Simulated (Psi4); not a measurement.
# AlHIF (SMILES [F][AlH][I]) at CCD/def2-SVP (Cholesky decomposition, core potential, Cholesky for correlation)

Aim: the energy change on altering one bond length of AlHIF at CCD/def2-SVP (Cholesky decomposition, core potential, Cholesky for correlation), from 2 runs. 

The calculation is run with Psi4 1.11.

1 further run of the same task is left out (set aside as unsound or not needed).

## 1. The structure to begin with

The species is AlHIF (4 atoms), meant as a singlet with charge 0. SMILES: `[F][AlH][I]`. Geometry: a GFN2-xTB relaxation, a rough one for these elements and not checked as a minimum.

Bond lengths: F1–Al2 1.642 Å, Al2–I3 2.504 Å, Al2–H4 1.506 Å. Angles: F1–Al2–I3 125.0°, F1–Al2–H4 114.0°, I3–Al2–H4 121.0°.

## 2. The energy at CCD/def2-SVP (Cholesky decomposition, core potential, Cholesky for correlation)

File job.inp:

```
memory 1600 mb

molecule system {
  F     -1.388360    -0.141670     1.059270
  Al    -0.178860     0.077210    -0.029190
  I      2.142140    -0.834340     0.197770
  H     -0.574920     0.898800    -1.227850
  units angstrom
}

set globals {
  basis def2-SVP
  scf_type cd
  num_frozen_docc 10
  cc_type cd
}

e_tot, wfn = energy("ccd", return_wfn=True)
```

Run with:

```console
$ psi4 job.inp job.out -n 1
```

job.out:

```text
Psi4 1.11 release

   => Loading Basis Set <=

    Name: DEF2-SVP
    Role: ORBITAL
    Keyword: BASIS

    !!!  WARNING: ECP capability is in beta. Please check occupations closely.  !!!

         ---------------------------------------------------------
                                   SCF
                              RHF Reference
                        1 Threads,   1525 MiB Core
         ---------------------------------------------------------

  ==> Geometry <==

    Molecular point group: c1
    Full point group: C1

    Geometry (in Angstrom), charge = 0, multiplicity = 1:

       Center              X                  Y                   Z               Mass
    ------------   -----------------  -----------------  -----------------  -----------------
         F           -2.768899968719     0.465510078692     0.810855883350    18.998403162730
         AL          -1.559399968719     0.684390078692    -0.277604116650    26.981538530000
         I            0.761600031281    -0.227159921308    -0.050644116650   126.904471900000
         H           -1.955459968719     1.505980078692    -1.476264116650     1.007825032230

  Running in c1 symmetry.

  Rotational constants: A =      0.95170  B =      0.05374  C =      0.05087 [cm^-1]
  Rotational constants: A =  28531.37422  B =   1611.02684  C =   1524.92198 [MHz]
  Nuclear repulsion =  148.705347366769132

  Charge       = 0
  Multiplicity = 1
  Electrons    = 48
  Nalpha       = 24
  Nbeta        = 24

  ==> Algorithm <==

  SCF Algorithm Type is CD.
  DIIS enabled.
  MOM disabled.
  Fractional occupation disabled.
  Guess Type is SAD.
  Energy threshold   = 1.00e-08
  Density threshold  = 1.00e-08
  Integral threshold = 1.00e-12

  ==> Primary Basis <==

  Basis Set: DEF2-SVP
    Blend: DEF2-SVP
    Number of shells: 27
    Number of basis functions: 63
    Number of Cartesian functions: 67
    Spherical Harmonics?: true
    Max angular momentum: 2

  Core potential: DEF2-SVP
    Number of shells: 4
    Number of ECP primitives: 29
    Number of ECP core electrons: 28
    Max angular momentum: 3

  ==> Integral Setup <==

  ==> CDJK: Cholesky-decomposed J/K Matrices <==

    J tasked:                     Yes
    K tasked:                     Yes
    wK tasked:                     No
    Integrals threads:              1
    Memory [MiB]:                1144
    Algorithm:                   Core
    Integral Cache:              SAVE
    Schwarz Cutoff:             1E-12
    Cholesky tolerance:      1.00E-04
    No. Cholesky vectors:         304

  Minimum eigenvalue in the overlap matrix is 2.5116860248E-02.
  Reciprocal condition number of the overlap matrix is 7.0422240146E-03.
    Using symmetric orthogonalization.

  ==> Pre-Iterations <==

  SCF Guess: Superposition of Atomic Densities via on-the-fly atomic UHF (no occupation information).

   -------------------------
    Irrep   Nso     Nmo
   -------------------------
     A         63      63
   -------------------------
    Total      63      63
   -------------------------

  ==> Iterations <==

                        Total Energy        Delta E     RMS |[F,P]|

   @RHF iter SAD:  -634.41058187909607   -6.34411e+02   0.00000e+00
   @RHF iter   1:  -638.45511956614428   -4.04454e+00   7.60878e-03 ADIIS/DIIS
   @RHF iter   2:  -638.54153734993997   -8.64178e-02   4.25958e-03 ADIIS/DIIS
   @RHF iter   3:  -638.56420385539786   -2.26665e-02   5.10431e-04 ADIIS/DIIS
   @RHF iter   4:  -638.56478468033049   -5.80825e-04   1.70057e-04 ADIIS/DIIS
   @RHF iter   5:  -638.56486260931615   -7.79290e-05   2.67497e-05 DIIS
   @RHF iter   6:  -638.56486727372976   -4.66441e-06   7.75392e-06 DIIS
   @RHF iter   7:  -638.56486765982527   -3.86096e-07   2.63754e-06 DIIS
   @RHF iter   8:  -638.56486770770869   -4.78834e-08   6.06789e-07 DIIS
   @RHF iter   9:  -638.56486771116602   -3.45733e-09   9.66611e-08 DIIS
   @RHF iter  10:  -638.56486771125390   -8.78799e-11   1.92071e-08 DIIS
   @RHF iter  11:  -638.56486771125742   -3.52429e-12   4.71248e-09 DIIS
  Energy and wave function converged.

  ==> Post-Iterations <==

    Orbital Energies [Eh]
    ---------------------

    Doubly Occupied:

       1A    -58.523697     2A    -26.261793     3A     -7.739581
       4A     -5.592546     5A     -5.586213     6A     -5.585348
       7A     -4.956235     8A     -3.275133     9A     -3.273810
      10A     -3.272192    11A     -2.287366    12A     -2.284805
      13A     -2.283907    14A     -2.277507    15A     -2.277457
      16A     -1.527774    17A     -0.899758    18A     -0.692140
      19A     -0.641209    20A     -0.638355    21A     -0.534514
      22A     -0.442406    23A     -0.392200    24A     -0.387459

    Virtual:

      25A      0.049853    26A      0.081462    27A      0.151546
      28A      0.179799    29A      0.229214    30A      0.373719
      31A      0.421886    32A      0.461185    33A      0.483740
      34A      0.491882    35A      0.561937    36A      0.568974
      37A      0.581665    38A      0.587045    39A      0.609819
      40A      0.637518    41A      0.643940    42A      0.707174
      43A      0.748799    44A      0.794956    45A      0.894661
      46A      1.075110    47A      1.174035    48A      1.571791
      49A      1.575337    50A      1.608462    51A      1.812658
      52A      1.871261    53A      2.038716    54A      2.356309
      55A      3.470726    56A      3.475231    57A      3.541425
      58A      3.569961    59A      3.875044    60A     19.172263
      61A     19.203212    62A     19.374866    63A     56.560032

    Final Occupation by Irrep:
              A
    DOCC [    24 ]
    NA   [    24 ]
    NB   [    24 ]

  @RHF Final Energy:  -638.56486771125742

   => Energetics <=

    Nuclear Repulsion Energy =            148.7053473667691321
    One-Electron Energy =               -1291.2736207495943290
    Two-Electron Energy =                 504.0034056715679185
    Total Energy =                       -638.5648677112574205

Computation Completed

Properties will be evaluated at   0.000000,   0.000000,   0.000000 [a0]

Properties computed using the SCF density matrix

 Multipole Moments:

 ------------------------------------------------------------------------------------
     Multipole            Electronic (a.u.)      Nuclear  (a.u.)        Total (a.u.)
 ------------------------------------------------------------------------------------

 L = 1.  Multiply by 2.5417464519 to convert [e a0] to [Debye]
 Dipole X            :         53.1637004          -53.1159656            0.0477348
 Dipole Y            :        -16.6523045           16.8443455            0.1920411
 Dipole Z            :         -2.1490690            1.7885925           -0.3604765
 Magnitude           :                                                    0.4112197

 ------------------------------------------------------------------------------------

	total time  =          2 seconds =       0.03 minutes

  Module DFOCC Options:
  ----------------------------------------------------------------------------
  ACTIVE                        => (empty)
  BASIS_RELATIVISTIC            => (empty)
  BENCH                         => (empty)
  CC_DIIS_MAX_VECS              => (empty)
  CC_DIIS_MIN_VECS              => (empty)
  CC_LAMBDA                     => (empty)
  CC_MAXITER                    => (empty)
  CC_TYPE                       => CD              !
  CHOLESKY                      => TRUE            !
  CHOLESKY_TOLERANCE            => (empty)
  CI_TYPE                       => (empty)
  COMPUT_S2                     => (empty)
  CUBEPROP_BASIS_FUNCTIONS      => (empty)
  CUBEPROP_FILEPATH             => (empty)
  CUBEPROP_ISOCONTOUR_THRESHOLD => (empty)
  CUBEPROP_ORBITALS             => (empty)
  CUBEPROP_TASKS                => (empty)
  CUBIC_BASIS_TOLERANCE         => (empty)
  CUBIC_BLOCK_MAX_POINTS        => (empty)
  CUBIC_GRID_OVERAGE            => (empty)
  CUBIC_GRID_SPACING            => (empty)
  CUTOFF                        => (empty)
  DDX                           => (empty)
  DEBUG                         => (empty)
  DERTYPE                       => (empty)
  DF_BASIS_CC                   => (empty)
  DIE_IF_NOT_CONVERGED          => (empty)
  DKH_ORDER                     => (empty)
  DOCC                          => (empty)
  DO_DIIS                       => (empty)
  DO_LEVEL_SHIFT                => (empty)
  DO_SCS                        => FALSE           !
  DO_SOS                        => FALSE           !
  E3_SCALE                      => (empty)
  EKT_IP                        => (empty)
  EXTERNAL_POTENTIAL_SYMMETRY   => (empty)
  E_CONVERGENCE                 => 1e-06           !
  FREEZE_CORE                   => (empty)
  FREEZE_CORE_POLICY            => (empty)
  FROZEN_DOCC                   => (empty)
  FROZEN_UOCC                   => (empty)
  HESS_TYPE                     => (empty)
  INTEGRAL_CUTOFF               => (empty)
  INTEGRAL_PACKAGE              => (empty)
  LEVEL_SHIFT                   => (empty)
  LINEQ_SOLVER                  => (empty)
  LITERAL_CFOUR                 => (empty)
  LS_THC_BASIS_TOLERANCE        => (empty)
  LS_THC_DF                     => (empty)
  LS_THC_PRUNING_SCHEME         => (empty)
  LS_THC_RADIAL_POINTS          => (empty)
  LS_THC_SPHERICAL_POINTS       => (empty)
  LS_THC_S_EPSILON              => (empty)
  LS_THC_WEIGHTS_TOLERANCE      => (empty)
  MAT_NUM_COLUMN_PRINT          => (empty)
  MAX_MOGRAD_CONVERGENCE        => (empty)
  MAX_RADIAL_MOMENT             => (empty)
  MBIS_D_CONVERGENCE            => (empty)
  MBIS_MAXITER                  => (empty)
  MBIS_PRUNING_SCHEME           => (empty)
  MBIS_RADIAL_POINTS            => (empty)
  MBIS_SPHERICAL_POINTS         => (empty)
  MOLDEN_WITH_VIRTUAL           => (empty)
  MOLDEN_WRITE                  => (empty)
  MO_DIIS_NUM_VECS              => (empty)
  MO_MAXITER                    => (empty)
  MO_STEP_MAX                   => (empty)
  MP2_AMP_TYPE                  => (empty)
  MP2_OS_SCALE                  => (empty)
  MP2_SOS_SCALE                 => (empty)
  MP2_SOS_SCALE2                => (empty)
  MP2_SS_SCALE                  => (empty)
  MP2_TYPE                      => (empty)
  MP_TYPE                       => (empty)
  NAT_ORBS                      => FALSE           !
  NUM_FROZEN_DOCC               => 10              !
  NUM_FROZEN_UOCC               => (empty)
  NUM_GPUS                      => (empty)
  OCC_ORBS_PRINT                => (empty)
  OEPROP                        => (empty)
  OO_SCALE                      => (empty)
  OPT_METHOD                    => (empty)
  ORBITAL_OPTIMIZER_PACKAGE     => (empty)
  ORB_OPT                       => FALSE           !
  ORB_RESP_SOLVER               => (empty)
  ORTH_TYPE                     => (empty)
  PARENT_SYMMETRY               => (empty)
  PCG_BETA_TYPE                 => (empty)
  PCG_CONVERGENCE               => (empty)
  PCG_MAXITER                   => (empty)
  PCM                           => (empty)
  PE                            => (empty)
  PPL_TYPE                      => (empty)
  PRINT                         => (empty)
  PRINT_NOONS                   => (empty)
  PROPERTIES                    => (empty)
  PROPERTIES_ORIGIN             => (empty)
  PUREAM                        => (empty)
  QCHF                          => (empty)
  QC_MODULE                     => (empty)
  RAS1                          => (empty)
  RAS2                          => (empty)
  RAS3                          => (empty)
  RAS4                          => (empty)
  READ_SCF_3INDEX               => (empty)
  REGULARIZATION                => (empty)
  REG_PARAM                     => (empty)
  RELATIVISTIC                  => (empty)
  REMP_A                        => (empty)
  RESTRICTED_DOCC               => (empty)
  RESTRICTED_UOCC               => (empty)
  RMS_MOGRAD_CONVERGENCE        => (empty)
  R_CONVERGENCE                 => (empty)
  SCF_TYPE                      => CD              !
  SCREENING                     => (empty)
  SCS_TYPE                      => (empty)
  SOCC                          => (empty)
  SOS_TYPE                      => (empty)
  TRIPLES_IABC_TYPE             => (empty)
  WFN                           => (empty)
  WFN_TYPE                      => DF-CCD          !
  WRITER_FILE_LABEL             => (empty)
  ZORA_BASIS_TOLERANCE          => (empty)
  ZORA_NR_DEBUG                 => (empty)
  ZORA_PRUNING_SCHEME           => (empty)
  ZORA_RADIAL_POINTS            => (empty)
  ZORA_SPHERICAL_POINTS         => (empty)

	For this residual convergence, default PCG convergence is:     1.00e-07
	For this energy convergence, default residual convergence is:     3.16e-07

 ==============================================================================
 ==============================================================================
 ==============================================================================

                       CD-CCD

 ==============================================================================
 ==============================================================================
 ==============================================================================

	MO spaces...

	 FC   OCC   VIR   FV
	----------------------
	 10   14    39    0
	Reading Cholesky vectors from disk ...
	Cholesky decomposition threshold: 1.00e-04
	Number of Cholesky vectors:     304

	Total memory requirement for DF+CC int:     14.35 MB
	Memory for high mem Wabef algorithm   :     14.42 MB
	I will use the HIGH_MEM Wabef algorithm!

	Computing CD-MP2 energy ...
	=======================================================================
	Nuclear Repulsion Energy (a.u.)    :   148.70534736676913
	CD-HF Energy (a.u.)                :  -638.56486771125742
	REF Energy (a.u.)                  :  -638.56486771125742
	CD-MP2 Correlation Energy (a.u.)   :    -0.36382458973019
	CD-MP2 Total Energy (a.u.)         :  -638.92869230098756
	=======================================================================

 ==============================================================================
 ================ Performing DF-CCD iterations... =============================
 ==============================================================================

  Iter       E_corr                  DE                 T2 RMS
  ----   ----------------      ----------------       ----------
   1      -0.3715039460         -0.0076793563         7.72e-05
   2      -0.3778851122         -0.0063811662         2.37e-05
   3      -0.3783761903         -0.0004910781         5.76e-06
   4      -0.3783741381          0.0000020522         1.40e-06
   5      -0.3783885937         -0.0000144556         4.17e-07
   6      -0.3783913557         -0.0000027620         1.04e-07
   7      -0.3783899829          0.0000013727         3.17e-08
   8      -0.3783904703         -0.0000004874         1.09e-08

 ==============================================================================
 ===================== DF-CCD ITERATIONS ARE CONVERGED ========================
 ==============================================================================

	=======================================================================
	================ CCD FINAL RESULTS ====================================
	=======================================================================
	Nuclear Repulsion Energy (a.u.)    :   148.70534736676913
	SCF Energy (a.u.)                  :  -638.56486771125742
	REF Energy (a.u.)                  :  -638.56486771125742
	CD-CCD Correlation Energy (a.u.)   :    -0.37839047028916
	CD-CCD Total Energy (a.u.)         :  -638.94325818154664
	=======================================================================

	total time  =          2 seconds =       0.03 minutes

    Psi4 run time: 0:00:03.16
```

Run time: 4.5 s. Hardware: 1 thread of Intel Xeon 6975P-C (Granite Rapids), shared host; peak memory 0.22 GiB.

[end of part 1 of 2]
